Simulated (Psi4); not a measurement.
# InSiNH6 (SMILES N[SiH2][InH2]): CAM-B3LYP/def2-SVP (core potential)

What is the vertical singlet–triplet gap of InSiNH6 at CAM-B3LYP/def2-SVP (core potential)? Input form: a QCSchema input.

The calculation is run with Psi4 1.11.

4 further runs of the same task are left out: 4 that didn't finish. Runs told in other sessions of the task aren't counted.

## Step 1: The structure to begin with

The species is InSiNH6 (9 atoms), meant as a singlet with charge 0. SMILES: `N[SiH2][InH2]`. The shape is that of a PBE0-D4/def2-TZVP optimisation. This is one conformer, not always the lowest.

Bond lengths: N1–Si2 1.729 Å, Si2–In3 2.572 Å, N1–H4 1.007 Å, N1–H5 1.008 Å, Si2–H6 1.491 Å, Si2–H7 1.501 Å, In3–H8 1.735 Å, In3–H9 1.730 Å. Some angles: N1–Si2–In3 109.0°, N1–Si2–H6 107.5°, N1–Si2–H7 115.0°, In3–Si2–H6 111.6°, In3–Si2–H7 108.8°, Si2–N1–H4 119.3°, Si2–N1–H5 120.1°, Si2–In3–H8 120.6°, Si2–In3–H9 122.7°, H6–Si2–H7 104.9°.

## Step 2: Energy and gradient at CAM-B3LYP/def2-SVP (core potential)

File input.json:

```json
{
  "schema_name": "qcschema_input",
  "schema_version": 1,
  "molecule": {
    "schema_name": "qcschema_molecule",
    "schema_version": 2,
    "symbols": ["N", "Si", "In", "H", "H", "H", "H", "H", "H"],
    "geometry": [-1.68469084, 1.11758403, -2.52542999, 0.70637963, 1.40595624, -0.3187968, 0.50493482, -2.37236218, 2.73273295, -2.07038394, -0.59375195, -3.26280113, -1.95718935, 2.48687958, -3.82197109, 0.32125344, 3.84842725, 1.03027868, 3.32383928, 1.57244111, -1.39972014, -1.04161704, -5.13400794, 1.87441934, 1.897474, -2.33135512, 5.6910992],
    "molecular_charge": 0,
    "molecular_multiplicity": 1,
    "fix_symmetry": "c1"
  },
  "driver": "gradient",
  "model": {
    "method": "cam-b3lyp",
    "basis": "def2-SVP"
  },
  "keywords": {
    "reference": "rks",
    "puream": true,
    "e_convergence": 1e-09,
    "d_convergence": 1e-08,
    "scf_type": "pk",
    "dft_radial_points": 99,
    "dft_spherical_points": 590,
    "scf_properties": ["MAYER_INDICES", "MULLIKEN_CHARGES", "DIPOLE"]
  }
}
```

Command:

```bash
$ psi4 --qcschema input.json -n 1 --memory 2200MB
```

stdout:

```text
[...]
    !!!  WARNING: ECP capability is in beta. Please check occupations closely.  !!!
[...]
  Running in c1 symmetry.
[...]
  Nuclear repulsion =  171.526686787740260
[...]
  Multiplicity = 1
[...]
  Nalpha       = 24
  Nbeta        = 24
[...]
    Number of basis functions: 88
[...]
   @RKS iter   1:  -537.59052248169780   -1.17667e+00   7.37213e-03 DIIS/ADIIS
[...]
   @RKS iter  11:  -537.78704204193252   -1.11413e-11   7.52483e-09 DIIS
[...]
    Orbital Energies [Eh]
    ---------------------
    Doubly Occupied:
       1A    -66.187099     2A    -14.373996     3A     -5.355252
       4A     -4.746588     5A     -3.717854     6A     -3.717284
       7A     -3.716799     8A     -3.157667     9A     -3.145387
      10A     -3.145167    11A     -0.912272    12A     -0.839358
      13A     -0.832716    14A     -0.831920    15A     -0.830014
      16A     -0.826735    17A     -0.601968    18A     -0.554143
      19A     -0.482069    20A     -0.454392    21A     -0.407510
      22A     -0.341212    23A     -0.323180    24A     -0.296760
[...]
  @RKS Final Energy:  -537.78704204193252
   => Energetics <=
    Nuclear Repulsion Energy =            171.5266867877402603
    One-Electron Energy =               -1155.6798714815790845
    Two-Electron Energy =                 480.7880320301628672
    DFT Exchange-Correlation Energy =     -34.4218893782565090
    Empirical Dispersion Energy =           0.0000000000000000
    VV10 Nonlocal Energy =                  0.0000000000000000
    Total Energy =                       -537.7870420419325228
[...]
 Multipole Moments:
 ------------------------------------------------------------------------------------
     Multipole            Electronic (a.u.)      Nuclear  (a.u.)        Total (a.u.)
 ------------------------------------------------------------------------------------
 L = 1.  Multiply by 2.5417464519 to convert [e a0] to [Debye]
 Dipole X            :          6.8064744           -6.9317617           -0.1252873
 Dipole Y            :        -41.6719514           41.6890252            0.0170738
 Dipole Z            :         43.5732192          -44.1356534           -0.5624341
 Magnitude           :                                                    0.5764725
[...]
  Mulliken Charges: (a.u.)
   Center  Symbol    Alpha    Beta     Spin     Total
       1     N     3.68705  3.68705  0.00000 -0.37410
       2    SI     6.80227  6.80227  0.00000  0.39545
       3    IN    10.39838 10.39838  0.00000  0.20325
       4     H     0.43816  0.43816  0.00000  0.12368
       5     H     0.43947  0.43947  0.00000  0.12107
       6     H     0.55530  0.55530  0.00000 -0.11061
       7     H     0.56752  0.56752  0.00000 -0.13503
       8     H     0.55774  0.55774  0.00000 -0.11548
       9     H     0.55411  0.55411  0.00000 -0.10823
   Total alpha = 24.00000, Total beta = 24.00000, Total charge = -0.00000
[...]
  -Total Gradient:
     Atom            X                  Y                   Z
    ------   -----------------  -----------------  -----------------
       1        0.000795850745     0.000125837474    -0.003114980841
       2       -0.002820873817    -0.001360372260    -0.002042333598
       3        0.000058200750     0.000392244079    -0.000364510708
       4        0.001729033885     0.005600053547     0.002799528287
       5        0.001446437706    -0.004630653318     0.004186719374
       6       -0.000309233014    -0.000671553480    -0.000849431688
       7       -0.000910854661     0.000018354044    -0.000034139578
       8        0.000340352030     0.000549401912     0.000168224092
       9       -0.000323209908    -0.000020706524    -0.000753987259
[...]
```

Run time: 20 s. Hardware: 1 thread of Intel Xeon 6975P-C (Granite Rapids), shared host; peak memory 1.4 GiB.

## Step 3: The triplet, same level

File h6innsi.json:

```json
{
  "schema_name": "qcschema_input",
  "schema_version": 1,
  "molecule": {
    "schema_name": "qcschema_molecule",
    "schema_version": 2,
    "symbols": ["N", "Si", "In", "H", "H", "H", "H", "H", "H"],
    "geometry": [-1.68469084, 1.11758403, -2.52542999, 0.70637963, 1.40595624, -0.3187968, 0.50493482, -2.37236218, 2.73273295, -2.07038394, -0.59375195, -3.26280113, -1.95718935, 2.48687958, -3.82197109, 0.32125344, 3.84842725, 1.03027868, 3.32383928, 1.57244111, -1.39972014, -1.04161704, -5.13400794, 1.87441934, 1.897474, -2.33135512, 5.6910992],
    "molecular_charge": 0,
    "molecular_multiplicity": 3,
    "fix_symmetry": "c1",
    "fix_com": true,
    "fix_orientation": true
  },
  "driver": "gradient",
  "model": {
    "method": "cam-b3lyp",
    "basis": "def2-SVP"
  },
  "keywords": {
    "reference": "uks",
    "puream": true,
    "e_convergence": 1e-09,
    "d_convergence": 1e-08,
    "scf_type": "pk",
    "dft_radial_points": 99,
    "dft_spherical_points": 590,
    "maxiter": 100,
    "scf_properties": ["DIPOLE", "QUADRUPOLE", "MAYER_INDICES"]
  }
}
```

Command:

```bash
$ psi4 --qcschema h6innsi.json -n 1 --memory 2200MB
```

stdout (excerpt; [...] marks lines left out):

```text
[...]
  Running in c1 symmetry.
[...]
  Nuclear repulsion =  171.526686787740260
[...]
  Multiplicity = 3
[...]
  Nalpha       = 25
  Nbeta        = 23
[...]
    Number of basis functions: 88
[...]
   @UKS iter   1:  -537.47834287623425   -1.05992e+00   7.03621e-03 ADIIS/DIIS
[...]
   @UKS iter  18:  -537.65633896598877   -4.43379e-12   4.11593e-09 DIIS
[...]
   @S^2 Observed:                2.004278788E+00
[...]
    Orbital Energies [Eh]
    ---------------------
    Alpha Occupied:
       1A    -66.254271     2A    -14.417980     3A     -5.420392
       4A     -4.738802     5A     -3.786952     6A     -3.781321
       7A     -3.779988     8A     -3.146746     9A     -3.139495
      10A     -3.137865    11A     -0.954758    12A     -0.832806
      13A     -0.831357    14A     -0.824611    15A     -0.821291
      16A     -0.815973    17A     -0.653907    18A     -0.594224
      19A     -0.511962    20A     -0.491787    21A     -0.451663
      22A     -0.367401    23A     -0.348898    24A     -0.347334
      25A     -0.169990
    Alpha Virtual:
[...]
  @UKS Final Energy:  -537.65633896598877
   => Energetics <=
    Nuclear Repulsion Energy =            171.5266867877402603
    One-Electron Energy =               -1154.5113902579432761
    Two-Electron Energy =                 479.6902263138110243
    DFT Exchange-Correlation Energy =     -34.3618618095967037
    Empirical Dispersion Energy =           0.0000000000000000
    VV10 Nonlocal Energy =                  0.0000000000000000
    Total Energy =                       -537.6563389659887662
  UHF NO Occupations:
  HONO-2 :   23  A 1.9992953
  HONO-1 :   24  A 1.0000000
[...]
 Multipole Moments:
[...]
  -Total Gradient:
     Atom            X                  Y                   Z
    ------   -----------------  -----------------  -----------------
       1       -0.012141202633     0.008112474702    -0.010895247675
       2        0.006174776482    -0.027028059692     0.018829421941
       3        0.003142006319     0.029296835478    -0.025064066464
       4        0.000448826791     0.007143171176     0.004911382475
       5        0.005773915458    -0.008868391913     0.000815942182
       6       -0.000245737693     0.002015279747    -0.003111769280
       7       -0.001236563325     0.008352599603    -0.001507063997
       8        0.001590132329    -0.007460310162     0.011338744704
       9       -0.003500233628    -0.011560797630     0.004677013450
[...]
```

Run time: 36 s. Hardware: 1 thread of Intel Xeon 6975P-C (Granite Rapids), shared host; peak memory 1.4 GiB.

## Step 4: Results

Level: CAM-B3LYP/def2-SVP (core potential).

```
                                        quantity          value
                           singlet: total energy  -537.78704 Eh
                          singlet: dipole moment         1.47 D
                            singlet: HOMO energy       -8.08 eV
                            singlet: LUMO energy       -1.04 eV
                          singlet: HOMO–LUMO gap        7.03 eV
               singlet: largest force on an atom     0.334 eV/Å
                           triplet: total energy  -537.65634 Eh
                          triplet: dipole moment         4.55 D
     triplet: HOMO energy (highest over α and β)       -4.63 eV
      triplet: LUMO energy (lowest over α and β)       -4.55 eV
                                   triplet: ⟨S²⟩          2.004
               triplet: largest force on an atom     1.989 eV/Å
vertical energy of the triplet above the singlet       3.557 eV
```

At this shape the triplet lies 3.56 eV (343 kJ/mol) above the singlet. The largest force (singlet) is 0.33 eV/Å: the shape isn't a stationary point for this species at this level. Mulliken charges (singlet) run from -0.37 on N1 to +0.40 on Si2.
